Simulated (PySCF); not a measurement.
**Ir⁵⁹⁺: dipole response in even-tempered 17s12p4d4f**

How polarisable is Ir⁵⁹⁺ at the levels listed below?

Program: PySCF 2.14.0. Level of theory: unrestricted determinants in a Gaussian basis, no spin-orbit coupling in the energies. These are calculated values, not measurements, unless marked.

## 1. The system

```
Element     : iridium (Z = 77)
Basis       : an even-tempered Gaussian basis (17 s from 16 bohr⁻², ratio 2.5; 12 p from 21 bohr⁻², ratio 2.5; 4 d from 86 bohr⁻², ratio 2.7; 4 f from 130 bohr⁻², ratio 2.7)
Hamiltonian : the spin-free X2C one-electron Hamiltonian (Gaussian nucleus)
State 1     : Ir⁵⁹⁺: [Ar], closed-shell 1S
Methods     : UHF, PBE0
```

Outer shells as boxes (Hund's rule):

Ir59+ [Ar]
```
[Ne] core
3s [↑↓]
3p [↑↓][↑↓][↑↓]
```

One driver process ran all states and methods and kept the integrals in memory. Each run is shown as the PySCF script that is equivalent to it; the logs are those of the runs themselves. The driver starts from symmetry-adapted Hartree-Fock orbitals, holds the occupation by maximum overlap and uses a logarithmic radial grid for functionals, so a plain start would take other cycles.

The integrals over 101 functions and the set-up took 0.18 s of CPU time.

## 2. Ir⁵⁹⁺

Level: UHF.

File input.py:

```python
from pyscf import gto, scf, dft, mp, cc
mol = gto.M(atom="Ir 0 0 0", charge=59, spin=0, symmetry="D2h",
            basis=gto.etbs([(0, 17, 16, 2.5), (1, 12, 21, 2.5), (2, 4, 86, 2.7), (3, 4, 130, 2.7)]),
            nucmod="G")
mf = scf.UHF(mol).sfx2c1e()
mf.irrep_nelec = {'Ag': (3, 3), 'B1u': (2, 2), 'B2u': (2, 2), 'B3u': (2, 2)}
mf.kernel()
```

Standard output:

```text
damping factor = 0
level_shift factor = 0
DIIS = <class 'pyscf.scf.diis.CDIIS'>
diis_start_cycle = 1
diis_space = 10
diis_damp = 0
SCF conv_tol = 1e-09
SCF conv_tol_grad = None
number electrons alpha = 9  beta = 9
cycle= 1 E= -14148.8487323283  delta_E= 5.46e-12  |g|= 2.55e-06  |ddm|= 7.62e-07
converged SCF energy = -14148.8487323283  <S^2> = 1.7763568e-15  2S+1 = 1
```

CPU time 4.8 s on a shared host, the integrals not counted.

The occupied shells:

| shell | electrons | mean orbital energy (eV) | spread (eV) | rms radius (bohr) |
| --- | --- | --- | --- | --- |
| 1s | 2 | -80990.9 | 0 | 0.0197 |
| 2s | 2 | -17862.7 | 0 | 0.0787 |
| 2p | 6 | -16146.0 | 0 | 0.0717 |
| 3s | 2 | -6976.5 | 0 | 0.190 |
| 3p | 6 | -6450.2 | 0 | 0.190 |

⟨S²⟩ = 0.000, ⟨L²⟩ = 0.00.

The driver then solved the coupled dipole response at imaginary frequencies: mean α = 0.001078 bohr³, C₆ = 3.972e-05 au for a like pair.

The p, d and f levels are scalar averages; spin-orbit coupling splits them strongly at this Z.

Level: PBE0.

input.py, as changed from the run before:

```diff
@@ -4,3 +4,3 @@
             nucmod="G")
-mf = scf.UHF(mol).sfx2c1e()
+mf = dft.UKS(mol, xc="PBE0").sfx2c1e()
 mf.irrep_nelec = {'Ag': (3, 3), 'B1u': (2, 2), 'B2u': (2, 2), 'B3u': (2, 2)}
```

Standard output:

```text
damping factor = 0
level_shift factor = 0
DIIS = <class 'pyscf.scf.diis.CDIIS'>
diis_start_cycle = 1
diis_space = 10
diis_damp = 0
SCF conv_tol = 1e-09
SCF conv_tol_grad = None
number electrons alpha = 9  beta = 9
XC functionals = PBE0
    C. Adamo and V. Barone.,  J. Chem. Phys. 110, 6158 (1999)
    M. Ernzerhof and G. E. Scuseria.,  J. Chem. Phys. 110, 5029 (1999)
cycle= 1 E= -14150.6078740489  delta_E= -0.00957  |g|= 0.0162  |ddm|= 0.0142
cycle= 2 E= -14150.6078743245  delta_E= -2.76e-07  |g|= 0.000265  |ddm|= 0.000311
cycle= 3 E= -14150.6078743248  delta_E= -2.46e-10  |g|= 2.04e-05  |ddm|= 4.45e-06
converged SCF energy = -14150.6078743248  <S^2> = 0  2S+1 = 1
```

CPU time 6.8 s on a shared host, the integrals not counted.

The driver then solved the coupled dipole response at imaginary frequencies: mean α = 0.001083 bohr³, C₆ = 3.996e-05 au for a like pair.

Radial density 4πr²ρ of Ir⁵⁹⁺ at UHF, without picture-change correction:

| r (bohr) | density |
| --- | --- |
| 0.000353 | 3.73 |
| 0.000594 | 7.59 |
| 0.000999 | 15.0 |
| 0.00168 | 28.5 |
| 0.00283 | 50.6 |
| 0.00475 | 80.4 |
| 0.00800 | 106 |
| 0.0135 | 106 |
| 0.0226 | 92.9 |
| 0.0381 | 120 |
| 0.0640 | 116 |
| 0.108 | 50.1 |
| 0.181 | 56.2 |
| 0.305 | 6.99 |
| 0.512 | 0.0283 |

## 3. The response side by side

Ir⁵⁹⁺, in atomic units:

| method | mean α | C₆ (like pair) | S(−4) |
| --- | --- | --- | --- |
| UHF | 0.001078 | 3.972e-05 | 8.167e-07 |
| PBE0 | 0.001083 | 3.996e-05 | 8.228e-07 |

α(iu) at PBE0:

| u (hartree) | α(iu) (bohr³) |
| --- | --- |
| 0 | 0.001082 |
| 5.00 | 0.001062 |
| 10.0 | 0.001007 |
| 20.0 | 0.0008401 |
| 30.0 | 0.0006719 |
| 40.0 | 0.0005393 |
| 50.0 | 0.0004427 |
| 75.0 | 0.0003014 |
| 100 | 0.0002300 |
| 150 | 0.0001598 |
| 250 | 0.0001012 |

## 4. Outcome

```
  quantity                                    value
α of Ir⁵⁹⁺  0.001078 (UHF) to 0.001083 (PBE0) bohr³
```

**Reading.** A single London oscillator with the computed α and C₆ of Ir⁵⁹⁺ at UHF would have ω = 4 C₆ / (3 α²) = 45.6 hartree. The basis is finite, and no extrapolation was made.
